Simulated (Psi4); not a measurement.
**C2H3BrO (acetyl bromide) at 4 levels**

Wanted: a comparison of 4 runs (BLYP/6-31G*, PBE/6-31G*, TPSS/6-31G*, r2SCAN/6-31G*) of C2H3BrO (acetyl bromide). 

Program for the calculation: Psi4 1.11.

### Step 1. Starting point

C2H3BrO has 7 atoms, charge 0, and is taken as a singlet. As SMILES, `CC(=O)Br`. The C1–H6 distance was set to 1.418 Å, away from the relaxed value.

Bond lengths: C1–C2 1.490 Å, C2–O3 1.176 Å, C2–Br4 1.977 Å, C1–H5 1.089 Å, C1–H7 1.091 Å. Angles: C1–C2–O3 128.3°, C1–C2–Br4 111.6°, O3–C2–Br4 120.1°, C2–C1–H5 109.4°, C2–C1–H7 109.3°, H5–C1–H7 110.7°. A long bond or contact: C1–H6 1.418 Å.

### Step 2. Energy and gradient at BLYP/6-31G(d) (spherical functions) (run 1)

c2h3bro.json

```json
{
  "schema_name": "qcschema_input",
  "schema_version": 1,
  "molecule": {
    "schema_name": "qcschema_molecule",
    "schema_version": 2,
    "symbols": ["C", "C", "O", "Br", "H", "H", "H"],
    "geometry": [0.97391004, 0.66467148, 0.62616453, -0.27980986, -1.83042841, 0.26475441, -0.77733695, -3.35706256, 1.79991122, -1.12217417, -2.43691711, -3.32415675, 1.4082258, 0.92794812, 2.62139407, -0.64868629, 2.60719844, -0.2560201, 2.69261595, 0.73487481, -0.51054353],
    "molecular_charge": 0,
    "molecular_multiplicity": 1,
    "fix_symmetry": "c1",
    "fix_com": true,
    "fix_orientation": true
  },
  "driver": "gradient",
  "model": {
    "method": "blyp",
    "basis": "6-31G*"
  },
  "keywords": {
    "puream": true,
    "e_convergence": 1e-09,
    "d_convergence": 1e-08,
    "scf_type": "pk",
    "dft_radial_points": 99,
    "dft_spherical_points": 590,
    "scf_properties": ["DIPOLE", "LOWDIN_CHARGES", "MAYER_INDICES"]
  }
}
```

Launch:

```bash
$ psi4 --qcschema c2h3bro.json -n 1 --memory 2200MB
```

stdout:

```text
[...]
  Running in c1 symmetry.
[...]
  Nuclear repulsion =  227.764215995254318
[...]
  Multiplicity = 1
[...]
  Nalpha       = 29
  Nbeta        = 29
[...]
    Number of basis functions: 80
[...]
   @RKS iter   1: -2726.46841973061919   -1.24968e+00   2.11769e-02 ADIIS/DIIS
[...]
   @RKS iter  13: -2727.03572533965144   -9.54969e-12   5.77261e-09 DIIS
[...]
  @RKS Final Energy: -2727.03572533965144
   => Energetics <=
    Nuclear Repulsion Energy =            227.7642159952543182
    One-Electron Energy =               -4242.3929868836421520
    Two-Electron Energy =                1399.3245035938421097
    DFT Exchange-Correlation Energy =    -111.7314580451057395
    Empirical Dispersion Energy =           0.0000000000000000
    VV10 Nonlocal Energy =                  0.0000000000000000
    Total Energy =                      -2727.0357253396514352
[...]
  -Total Gradient:
     Atom            X                  Y                   Z
    ------   -----------------  -----------------  -----------------
       1        0.042785674099    -0.057610654321     0.023487400599
       2       -0.004182303017    -0.026957558918     0.019792284986
       3        0.009475554463     0.031750416730    -0.035284514317
       4        0.004433456925     0.004546173302     0.020699552033
       5        0.001383679112    -0.005474344195    -0.005664148254
       6       -0.051379121288     0.059766966342    -0.028289652809
       7       -0.002522729886    -0.006027631347     0.005260120269
[...]
```

The result, in JSON:

```text
{
 "driver": "gradient",
 "model": {
  "method": "blyp",
  "basis": "6-31G*"
 },
 "success": true,
 "return_result": [0.04278567409872906, -0.05761065432103235, 0.02348740059928077, -0.00418230301696465, -0.026957558917925672, 0.01979228498647856, 0.00947555446254153, 0.03175041672989731, -0.0352845143166719, 0.004433456925171539, 0.004546173301919889, 0.020699552032674623, 0.0013836791117196878, -0.005474344194998169, -0.005664148254253376, -0.051379121288235935, 0.059766966341643524, -0.028289652809010635, -0.0025227298863500502, -0.006027631346974701, 0.005260120268893428],
 "properties": {
  "calcinfo_nbasis": 80,
  "calcinfo_nmo": 80,
  "calcinfo_nalpha": 29,
  "calcinfo_nbeta": 29,
  "calcinfo_natom": 7,
  "nuclear_repulsion_energy": 227.76421599525432,
  "return_energy": -2727.0357253396514,
  "return_gradient": [0.04278567409872906, -0.05761065432103235, 0.02348740059928077, -0.00418230301696465, -0.026957558917925672, 0.01979228498647856, 0.00947555446254153, 0.03175041672989731, -0.0352845143166719, 0.004433456925171539, 0.004546173301919889, 0.020699552032674623, 0.0013836791117196878, -0.005474344194998169, -0.005664148254253376, -0.051379121288235935, 0.059766966341643524, -0.028289652809010635, -0.0025227298863500502, -0.006027631346974701, 0.005260120268893428],
  "scf_one_electron_energy": -4242.392986883642,
  "scf_two_electron_energy": 1399.324503593842,
  "scf_xc_energy": -111.73145804510574,
  "scf_dipole_moment": [0.507105065934546, 0.903060740554281, 0.28234895370455604],
  "scf_total_energy": -2727.0357253396514,
  "scf_total_gradient": [0.04278567409872906, -0.05761065432103235, 0.02348740059928077, -0.00418230301696465, -0.026957558917925672, 0.01979228498647856, 0.00947555446254153, 0.03175041672989731, -0.0352845143166719, 0.004433456925171539, 0.004546173301919889, 0.020699552032674623, 0.0013836791117196878, -0.005474344194998169, -0.005664148254253376, -0.051379121288235935, 0.059766966341643524, -0.028289652809010635, -0.0025227298863500502, -0.006027631346974701, 0.005260120268893428],
  "scf_iterations": 13
 }
}
```

Run time: 22 s. Hardware: 1 thread of AMD EPYC 7R43 (Zen 3), shared host; peak memory 0.99 GiB.

### Step 3. Energy and gradient at PBE/6-31G(d) (spherical functions) (run 2)

calc.py

```python
import psi4

psi4.set_memory('2200 MB')
psi4.set_num_threads(1)
psi4.core.set_output_file('psi4.out', False)

molecule = psi4.geometry("""
C
C 1 1.489984
O 2 1.175542 1 128.31648
Br 2 1.977006 3 120.11872 1 -179.99593
H 1 1.089499 2 109.36811 3 0.0432
H 1 1.4184 5 110.73104 2 120.49983
H 1 1.091053 5 110.73714 6 118.98424
symmetry c1
""")

psi4.set_options({
    'basis': '6-31G*',
    'reference': 'rks',
    'puream': True,
    'e_convergence': 1e-09,
    'd_convergence': 1e-08,
    'scf_type': 'pk',
    'dft_radial_points': 99,
    'dft_spherical_points': 590,
})

e, wfn = psi4.gradient('pbe', molecule=molecule, return_wfn=True)
psi4.oeprop(wfn, 'LOWDIN_CHARGES', 'QUADRUPOLE', 'MAYER_INDICES', title='PBE')
print('gradient / Eh bohr^-1')
print(e.np.round(6))
print(f'energy = {wfn.energy():.10f} Eh')
for k, v in sorted(psi4.core.scalar_variables().items()):
    print(f'{k:45s} {v:18.10f}')
```

Launch:

```bash
$ python calc.py
```

psi4.out:

```text
[...]
  Running in c1 symmetry.
[...]
  Nuclear repulsion =  227.764206557969516
[...]
  Multiplicity = 1
[...]
  Nalpha       = 29
  Nbeta        = 29
[...]
    Number of basis functions: 80
[...]
   @RKS iter   1: -2725.95881225439371   -1.26723e+00   2.08926e-02 ADIIS/DIIS
[...]
   @RKS iter  13: -2726.49483442865858    9.09495e-13   4.54367e-09 DIIS
[...]
  @RKS Final Energy: -2726.49483442865858
   => Energetics <=
    Nuclear Repulsion Energy =            227.7642065579695156
    One-Electron Energy =               -4242.5403841206480138
    Two-Electron Energy =                1399.4648319549487496
    DFT Exchange-Correlation Energy =    -111.1834888209285879
    Empirical Dispersion Energy =           0.0000000000000000
    VV10 Nonlocal Energy =                  0.0000000000000000
    Total Energy =                      -2726.4948344286585780
[...]
  -Total Gradient:
     Atom            X                  Y                   Z
    ------   -----------------  -----------------  -----------------
       1       -0.062128591677    -0.037975829047     0.024505442219
       2       -0.005042790125    -0.026332598739     0.023190257257
       3        0.000345196911     0.035814661641    -0.025546434020
       4        0.000745466597    -0.012486934226    -0.005082032166
       5       -0.004263325781     0.005290486695     0.004780800290
       6        0.069167919572     0.042320109968    -0.027487174403
       7        0.001177178834    -0.006631359659     0.005646539441
[...]
```

The script printed:

```text
gradient / Eh bohr^-1
[[-0.062129 -0.037976  0.024505]
 [-0.005043 -0.026333  0.02319 ]
 [ 0.000345  0.035815 -0.025546]
 [ 0.000745 -0.012487 -0.005082]
 [-0.004263  0.00529   0.004781]
 [ 0.069168  0.04232  -0.027487]
 [ 0.001177 -0.006631  0.005647]]
energy = -2726.4948344287 Eh
CURRENT ENERGY                                  -2726.4948344287
CURRENT REFERENCE ENERGY                        -2726.4948344287
DD SOLVATION ENERGY                                 0.0000000000
DFT FUNCTIONAL TOTAL ENERGY                     -2726.4948344287
DFT TOTAL ENERGY                                -2726.4948344287
DFT VV10 ENERGY                                     0.0000000000
DFT XC ENERGY                                    -111.1834888209
GRID ELECTRONS ALPHA                               28.9999998589
GRID ELECTRONS BETA                                28.9999998589
GRID ELECTRONS TOTAL                               57.9999997178
NUCLEAR REPULSION ENERGY                          227.7642065580
ONE-ELECTRON ENERGY                             -4242.5403841206
PCM POLARIZATION ENERGY                             0.0000000000
PE ENERGY                                           0.0000000000
SCF ITERATION ENERGY                            -2726.4948344287
SCF ITERATIONS                                     13.0000000000
SCF TOTAL ENERGY                                -2726.4948344287
TWO-ELECTRON ENERGY                              1399.4648319549
XC GRID RADIAL POINTS                              99.0000000000
XC GRID SPHERICAL POINTS                          590.0000000000
XC GRID TOTAL POINTS                           385123.0000000000
```

It took 22 s on 1 thread of AMD EPYC 7R43 (Zen 3), shared host; peak memory 0.99 GiB.

### Step 4. Energy and forces at TPSS/6-31G(d) (spherical functions) (run 3)

c2h3bro.xyz

```xyz
7
C2H3BrO
C      0.515371     0.351729     0.331352
C     -0.148069    -0.968621     0.140102
O     -0.411349    -1.776481     0.952472
Br    -0.593829    -1.289561    -1.759068
H      0.745201     0.491049     1.387182
H     -0.343270     1.379670    -0.135480
H      1.424871     0.388879    -0.270168
```

run.py

```python
import psi4

psi4.set_memory('2200 MB')
psi4.set_num_threads(1)
psi4.core.set_output_file('c2h3bro.out', False)

with open('c2h3bro.xyz') as f:
    atoms = ''.join(f.readlines()[2:])
mol = psi4.geometry('0 1\n' + atoms + 'symmetry c1\nno_reorient\nno_com')

options = {'basis': '6-31G*', 'puream': True, 'e_convergence': 1e-09, 'd_convergence': 1e-08, 'scf_type': 'pk', 'dft_radial_points': 99, 'dft_spherical_points': 590}
psi4.set_options(options)

e, wfn = psi4.gradient('TPSS', molecule=mol, return_wfn=True)
print('gradient / Eh bohr^-1')
print(e.np.round(6))
print(f'energy = {wfn.energy():.10f} Eh')
for k, v in sorted(psi4.core.scalar_variables().items()):
    print(f'{k:45s} {v:18.10f}')
```

Launch:

```bash
$ python run.py
```

c2h3bro.out:

```text
[...]
  Running in c1 symmetry.
[...]
  Nuclear repulsion =  227.764215704872299
[...]
  Multiplicity = 1
[...]
  Nalpha       = 29
  Nbeta        = 29
[...]
    Number of basis functions: 80
[...]
   @RKS iter   1: -2726.48523116774959   -1.31800e+00   2.05169e-02 DIIS/ADIIS
[...]
   @RKS iter  13: -2726.99149726456972   -5.91172e-12   2.79270e-09 DIIS
[...]
  @RKS Final Energy: -2726.99149726456972
   => Energetics <=
    Nuclear Repulsion Energy =            227.7642157048722993
    One-Electron Energy =               -4242.4053464386815904
    Two-Electron Energy =                1399.3367596154766943
    DFT Exchange-Correlation Energy =    -111.6871261462369347
    Empirical Dispersion Energy =           0.0000000000000000
    VV10 Nonlocal Energy =                  0.0000000000000000
    Total Energy =                      -2726.9914972645697162
[...]
  -Total Gradient:
     Atom            X                  Y                   Z
    ------   -----------------  -----------------  -----------------
       1        0.043026892338    -0.058305530942     0.024395896608
       2       -0.002858121837    -0.024560548041     0.020279888681
       3        0.008186042637     0.027510287262    -0.030216688272
       4        0.002570579331     0.002762477816     0.013585270871
       5        0.002371807482    -0.004805439019    -0.002716339123
       6       -0.053415162620     0.062928404582    -0.029301280205
       7        0.000113428626    -0.005538139000     0.003972437569
[...]
```

The script printed:

```text
gradient / Eh bohr^-1
[[ 0.043027 -0.058306  0.024396]
 [-0.002858 -0.024561  0.02028 ]
 [ 0.008186  0.02751  -0.030217]
 [ 0.002571  0.002762  0.013585]
 [ 0.002372 -0.004805 -0.002716]
 [-0.053415  0.062928 -0.029301]
 [ 0.000113 -0.005538  0.003972]]
energy = -2726.9914972646 Eh
CURRENT ENERGY                                  -2726.9914972646
CURRENT REFERENCE ENERGY                        -2726.9914972646
DD SOLVATION ENERGY                                 0.0000000000
DFT FUNCTIONAL TOTAL ENERGY                     -2726.9914972646
DFT TOTAL ENERGY                                -2726.9914972646
DFT VV10 ENERGY                                     0.0000000000
DFT XC ENERGY                                    -111.6871261462
GRID ELECTRONS ALPHA                               28.9999998515
GRID ELECTRONS BETA                                28.9999998515
GRID ELECTRONS TOTAL                               57.9999997030
NUCLEAR REPULSION ENERGY                          227.7642157049
ONE-ELECTRON ENERGY                             -4242.4053464387
PCM POLARIZATION ENERGY                             0.0000000000
PE ENERGY                                           0.0000000000
SCF ITERATION ENERGY                            -2726.9914972646
SCF ITERATIONS                                     13.0000000000
SCF TOTAL ENERGY                                -2726.9914972646
TWO-ELECTRON ENERGY                              1399.3367596155
XC GRID RADIAL POINTS                              99.0000000000
XC GRID SPHERICAL POINTS                          590.0000000000
XC GRID TOTAL POINTS                           385122.0000000000
```

It took 51 s on 1 thread of AMD EPYC 7R43 (Zen 3), shared host; peak memory 1.1 GiB.

### Step 5. Energy and forces at r2SCAN/6-31G(d) (spherical functions) (run 4)

job.py

```python
import psi4

psi4.set_memory('2200 MB')
psi4.set_num_threads(1)
psi4.core.set_output_file('psi4.out', False)

m = psi4.geometry("""
0 1
C      0.97391004     0.66467148     0.62616453
C     -0.27980986    -1.83042841     0.26475441
O     -0.77733695    -3.35706256     1.79991122
Br    -1.12217417    -2.43691711    -3.32415675
H      1.40822580     0.92794812     2.62139407
H     -0.64868629     2.60719844    -0.25602010
H      2.69261595     0.73487481    -0.51054353
units bohr
symmetry c1
no_reorient
no_com
""")

psi4.set_options({
    'basis': '6-31G*',
    'puream': True,
    'e_convergence': 1e-09,
    'd_convergence': 1e-08,
    'scf_type': 'pk',
    'dft_radial_points': 99,
    'dft_spherical_points': 590,
})

e = psi4.gradient("r2scan")
print('gradient / Eh bohr^-1')
print(e.np.round(6))
```

Launch:

```bash
$ python job.py
```

psi4.out:

```text
[...]
  Running in c1 symmetry.
[...]
  Nuclear repulsion =  227.764215995254318
[...]
  Multiplicity = 1
[...]
  Nalpha       = 29
  Nbeta        = 29
[...]
    Number of basis functions: 80
[...]
   @RKS iter   1: -2726.47698035274334   -1.39558e+00   2.00717e-02 DIIS/ADIIS
[...]
   @RKS iter  13: -2726.95017432755549   -1.81899e-12   1.71886e-09 DIIS
[...]
  @RKS Final Energy: -2726.95017432755549
   => Energetics <=
    Nuclear Repulsion Energy =            227.7642159952543182
    One-Electron Energy =               -4242.7694817732117372
    Two-Electron Energy =                1399.7105343280093166
    DFT Exchange-Correlation Energy =    -111.6554428776076264
    Empirical Dispersion Energy =           0.0000000000000000
    VV10 Nonlocal Energy =                  0.0000000000000000
    Total Energy =                      -2726.9501743275554873
[...]
  -Total Gradient:
     Atom            X                  Y                   Z
    ------   -----------------  -----------------  -----------------
       1        0.046076215974    -0.055353113053     0.025344921403
       2       -0.001566196400    -0.020053027486     0.014125760578
       3        0.005090516933     0.018019193723    -0.020506779707
       4        0.001464664753     0.002061892341     0.008934885401
       5        0.002514833160    -0.004139975443    -0.002180112029
       6       -0.054557540845     0.064590876718    -0.029717278488
       7        0.000794866341    -0.005312597686     0.003759054287
[...]
```

The script printed:

```text
gradient / Eh bohr^-1
[[ 0.046076 -0.055353  0.025345]
 [-0.001566 -0.020053  0.014126]
 [ 0.005091  0.018019 -0.020507]
 [ 0.001465  0.002062  0.008935]
 [ 0.002515 -0.00414  -0.00218 ]
 [-0.054558  0.064591 -0.029717]
 [ 0.000795 -0.005313  0.003759]]
```

Wall time 56 s (1 thread of AMD EPYC 7R43 (Zen 3), shared host); peak memory 1.1 GiB.

### Step 6. All runs side by side

| run | level | energy (Eh) | dipole moment (D) | HOMO energy (eV) | LUMO energy (eV) | wall time |
| --- | --- | --- | --- | --- | --- | --- |
| 1 | BLYP/6-31G* (spherical functions) | -2727.035725 | 2.73 | -6.46 | -2.12 | 22 s |
| 2 | PBE/6-31G* (spherical functions) | -2726.494834 | 2.77 | -6.65 | -2.29 | 22 s |
| 3 | TPSS/6-31G* (spherical functions) | -2726.991497 | 2.80 | -6.79 | -2.19 | 51 s |
| 4 | r2SCAN/6-31G* (spherical functions) | -2726.950174 | 2.90 | -7.05 | -2.18 | 56 s |

### Step 7. Summary of results

```
                       quantity           value
            run 4: total energy  -2726.95017 Eh
           run 4: dipole moment          2.90 D
             run 4: HOMO energy        -7.05 eV
             run 4: LUMO energy        -2.18 eV
           run 4: HOMO–LUMO gap         4.87 eV
run 4: largest force on an atom      4.608 eV/Å
```

What this shows: The dipole moment (its size) runs from 2.73 D (BLYP/6-31G*) to 2.90 D (r2SCAN/6-31G*). The HOMO–LUMO gap runs from 4.34 eV (BLYP/6-31G*) to 4.87 eV (r2SCAN/6-31G*). Totals of different functionals can't be ranked against each other. All runs together took 2.5 min, the longest 56 s.
